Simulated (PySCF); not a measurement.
# C6H2FeN6 (cis-[Fe(NCH)2(CN)4]2-): the cost of one run

Programs: PySCF 2.14.0, with routines of our own; each step states its level. All values are computed. Atoms count from 0.

### 1 The starting structure

15 atoms, charge -2, states of the metal's open shell are computed; geometry from: model start, shaken.

### 2 Geometry optimisation at PBE0-D3(BJ)/def2-SVP

The job: settings as JSON, then the geometry in Å.

```
{"job": {"xc": "PBE0", "basis": "def2-SVP", "d3": "d3bj", "grid": 1, "maxiter": 45, "solvent": "water", "kind": "geom"}, "charge": -2, "metal": "Fe", "open_shell": "d6"}
Fe     0.000020     0.004480    -0.004110
N     -0.013360    -0.006820     2.015130
C      0.000900     0.020100     3.172620
H     -0.009310     0.007350     4.265350
C      0.001580    -0.013960    -2.010440
N      0.010430    -0.020160    -3.181860
N      2.001480    -0.019340    -0.027630
C      3.176470    -0.019010     0.004070
H      4.262350    -0.002800    -0.037750
C     -2.018080    -0.000730     0.001700
N     -3.197950    -0.007170    -0.014680
C     -0.012130     2.025910    -0.012110
N     -0.000490     3.188270    -0.008750
C     -0.001680    -2.008340     0.000960
N     -0.018380    -3.173860     0.020380
```

Launch:

```bash
OMP_NUM_THREADS=1 python lf_run.py task.json out
```

One launch serves the whole session: the jobs run in the order shown.

Q: Estimate the wall time and peak memory of this first job on 1 thread of Arm Neoverse V1, shared host.

About 7.5 min, with a peak of 1.5 GiB.
